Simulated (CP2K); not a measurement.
# PM6 run of CBr2Cl2 (dibromodichloromethane)

Aim: the vertical ionisation energy of CBr2Cl2 (dibromodichloromethane) at PM6, from 2 runs. 

Program for the calculation: CP2K 2026.2.

8 further runs of the same task are left out: 5 that didn't finish, 3 set aside as unsound or not needed.

## (1) The system as given

CBr2Cl2: 5 atoms, total charge 0, spin state singlet. As SMILES, `ClC(Cl)(Br)Br`. The coordinates come from a PBE0-D4/def2-TZVP relaxation.

Bond lengths: Cl1–C2 1.756 Å, C2–Cl3 1.755 Å, C2–Br4 1.940 Å, C2–Br5 1.940 Å. Angles: Cl1–C2–Cl3 109.9°, Cl1–C2–Br4 109.5°, Cl1–C2–Br5 109.4°, Cl3–C2–Br4 109.5°, Cl3–C2–Br5 109.5°, Br4–C2–Br5 109.1°.

## (2) A single-point energy at PM6

molecule.pdb reads:

```
HETATM    1 Cl   MOL A   1       0.576  -0.932   1.412  1.00  0.00          CL
HETATM    2 C    MOL A   1      -0.010  -0.015   0.034  1.00  0.00           C
HETATM    3 Cl   MOL A   1      -1.437   0.900   0.489  1.00  0.00          CL
HETATM    4 Br   MOL A   1      -0.455  -1.232  -1.410  1.00  0.00          BR
HETATM    5 Br   MOL A   1       1.375   1.204  -0.566  1.00  0.00          BR
END
```

calc.inp reads:

```
&GLOBAL
  PROJECT calc
  RUN_TYPE ENERGY
  PRINT_LEVEL MEDIUM
&END GLOBAL
&FORCE_EVAL
  METHOD Quickstep
  &DFT
    CHARGE 0
    MULTIPLICITY 1
    &QS
      METHOD PM6
      EPS_DEFAULT 1.0E-10
      &SE
        &COULOMB
          CUTOFF [angstrom] 50
          RC_RANGE [angstrom] 0
        &END COULOMB
        &EXCHANGE
          CUTOFF [angstrom] 50
          RC_RANGE [angstrom] 0
        &END EXCHANGE
      &END SE
    &END QS
    # cluster boundary conditions
    &POISSON
      PERIODIC NONE
      POISSON_SOLVER ANALYTIC
    &END POISSON
    &SCF
      SCF_GUESS ATOMIC
      EPS_SCF 1.0E-07
      MAX_SCF 30
      &OT ON
        MINIMIZER DIIS
        PRECONDITIONER FULL_ALL
      &END OT
      &OUTER_SCF
        EPS_SCF 1.0E-07
        MAX_SCF 8
      &END OUTER_SCF
    &END SCF
    # extra output
    &PRINT
      &MOMENTS
        PERIODIC F
        REFERENCE COM
        MAX_MOMENT 1
      &END MOMENTS
      &MO_CUBES
        NLUMO 5
        NHOMO -1
        WRITE_CUBE F
      &END MO_CUBES
      &HIRSHFELD OFF
      &END HIRSHFELD
    &END PRINT
  &END DFT
  &SUBSYS
    # vacuum box
    &CELL
      ABC [angstrom] 18.8 18.4 18.8
      PERIODIC NONE
    &END CELL
    &TOPOLOGY
      COORD_FILE_NAME molecule.pdb
      COORD_FILE_FORMAT PDB
      CONN_FILE_FORMAT OFF
      &CENTER_COORDINATES
      &END CENTER_COORDINATES
    &END TOPOLOGY
  &END SUBSYS
&END FORCE_EVAL
```

Started as:

```
$ OMP_NUM_THREADS=1 cp2k.psmp calc.inp > calc.out
```

What it wrote:

```text
CP2K| version string:                                       CP2K version 2026.2
[...]
 GLOBAL| Method name                                                        CP2K
[...]
 GLOBAL| Run type                                                         ENERGY
[...]
                             - Atoms:                                          5
[...]
                             - Spherical basis functions:                     40
[...]
 Number of electrons:                                                         32
[...]
     1 OT DIIS     0.15E+00    0.0     0.24823635       -37.0806894633 -3.71E+01
[...]
    15 OT DIIS     0.15E+00    0.0     0.00000003       -39.9353223299 -2.51E-12
  *** SCF run converged in    15 steps ***
  Core-core repulsion energy [eV]:                           1973.18127163380996
  Core Hamiltonian energy [eV]:                             -1693.20657056572554
  Two-electron integral energy [eV]:                        -2733.34017284558468
  Electronic energy [eV]:                                   -3059.87665698851833
  Total energy [eV]:                                        -1086.69538535470792
  Atomic reference energy [eV]:                              1087.18599986191475
  Heat of formation [kcal/mol]:                                11.31384020686084
[...]
 SE_DIPOLE| Moment [Debye]         -0.08451825      -0.00193571       0.19150004
 SE_DIPOLE| Derivative [a.u.]       0.00000000       0.00000000       0.00000000
 *** WARNING in qs_scf_post_se.F:140 :: Printing of MO cube files not ***
 *** implemented for Semi-Empirical method.                           ***
 ENERGY| Total FORCE_EVAL ( QS ) energy [hartree]            -39.935322329918186
[...]
```

Wall time 0.97 s (1 thread of Arm Neoverse N1, shared host); peak memory 0.3 GiB.

## (3) The doublet cation

molecule.pdb is that of step 2.

qs.inp reads:

```
&GLOBAL
   PROJECT_NAME qs
   RUN_TYPE ENERGY
   PRINT_LEVEL MEDIUM
&END GLOBAL
&FORCE_EVAL
   METHOD Quickstep
   &DFT
      CHARGE 1
      MULTIPLICITY 2
      UKS T
      ! Quickstep
      &QS
         METHOD PM6
         EPS_DEFAULT 1.0E-10
         &SE
            &COULOMB
               CUTOFF [angstrom] 50
               RC_RANGE [angstrom] 0
            &END COULOMB
            &EXCHANGE
               CUTOFF [angstrom] 50
               RC_RANGE [angstrom] 0
            &END EXCHANGE
         &END SE
      &END QS
      &POISSON
         PERIODIC NONE
         POISSON_SOLVER ANALYTIC
      &END POISSON
      ! SCF settings
      &SCF
         SCF_GUESS ATOMIC
         EPS_SCF 1.0E-07
         MAX_SCF 30
         &OT ON
            MINIMIZER DIIS
            PRECONDITIONER FULL_ALL
         &END OT
         &OUTER_SCF
            EPS_SCF 1.0E-07
            MAX_SCF 8
         &END OUTER_SCF
      &END SCF
      ! extra output
      &PRINT
         &MOMENTS
            PERIODIC F
            REFERENCE COM
            MAX_MOMENT 1
         &END MOMENTS
         &MO_CUBES
            NLUMO 5
            NHOMO -1
            WRITE_CUBE F
         &END MO_CUBES
         &HIRSHFELD OFF
         &END HIRSHFELD
      &END PRINT
   &END DFT
   ! atoms, cell and kinds
   &SUBSYS
      ! vacuum box
      &CELL
         ABC [angstrom] 18.8 18.4 18.8
         PERIODIC NONE
      &END CELL
      &TOPOLOGY
         COORD_FILE_NAME molecule.pdb
         COORD_FILE_FORMAT PDB
         CONN_FILE_FORMAT OFF
         &CENTER_COORDINATES
         &END CENTER_COORDINATES
      &END TOPOLOGY
   &END SUBSYS
&END FORCE_EVAL
```

Started as:

```
$ OMP_NUM_THREADS=1 cp2k.psmp -i qs.inp > qs.out 2>&1
```

What it wrote:

```text
CP2K| version string:                                       CP2K version 2026.2
[...]
 GLOBAL| Method name                                                        CP2K
[...]
 GLOBAL| Run type                                                         ENERGY
[...]
                             - Atoms:                                          5
[...]
                             - Spherical basis functions:                     40
[...]
 Number of electrons:                                                         16
[...]
     1 OT DIIS     0.15E+00    0.0     0.09832196       -36.1470010831 -3.61E+01
[...]
     4 OT DIIS     0.15E+00    0.0     0.00000008       -39.5421980901 -1.46E-11
  *** SCF run converged in     4 steps ***
  Core-core repulsion energy [eV]:                           1973.18127163380996
  Core Hamiltonian energy [eV]:                             -1641.56934137103804
  Two-electron integral energy [eV]:                        -2815.21972204700069
  Electronic energy [eV]:                                   -3049.17920239453815
  Total energy [eV]:                                        -1075.99793076072820
  Atomic reference energy [eV]:                              1087.18599986191475
  Heat of formation [kcal/mol]:                               258.00302309603660
[...]
 SE_DIPOLE| Moment [Debye]          0.88726169       1.81175799       1.67112307
 SE_DIPOLE| Derivative [a.u.]       0.00000000       0.00000000       0.00000000
 *** WARNING in qs_scf_post_se.F:140 :: Printing of MO cube files not ***
 *** implemented for Semi-Empirical method.                           ***
 ENERGY| Total FORCE_EVAL ( QS ) energy [hartree]            -39.542198090064346
[...]
```

Run time: 2 s. Hardware: 1 thread of Arm Neoverse N1, shared host; peak memory 0.3 GiB.

## (4) Outcome

At PM6:

| quantity | value |
| --- | --- |
| singlet CBr2Cl2: total energy | -39.93532 Eh |
| singlet CBr2Cl2: dipole moment | 0.21 D |
| singlet CBr2Cl2: heat of formation | 11.3 kcal/mol |
| doublet cation: total energy | -39.54220 Eh |
| doublet cation: heat of formation | 258.0 kcal/mol |
| vertical ionisation energy (to the doublet cation) | 10.697 eV |

The vertical ionisation energy comes to 10.70 eV (247 kcal/mol).
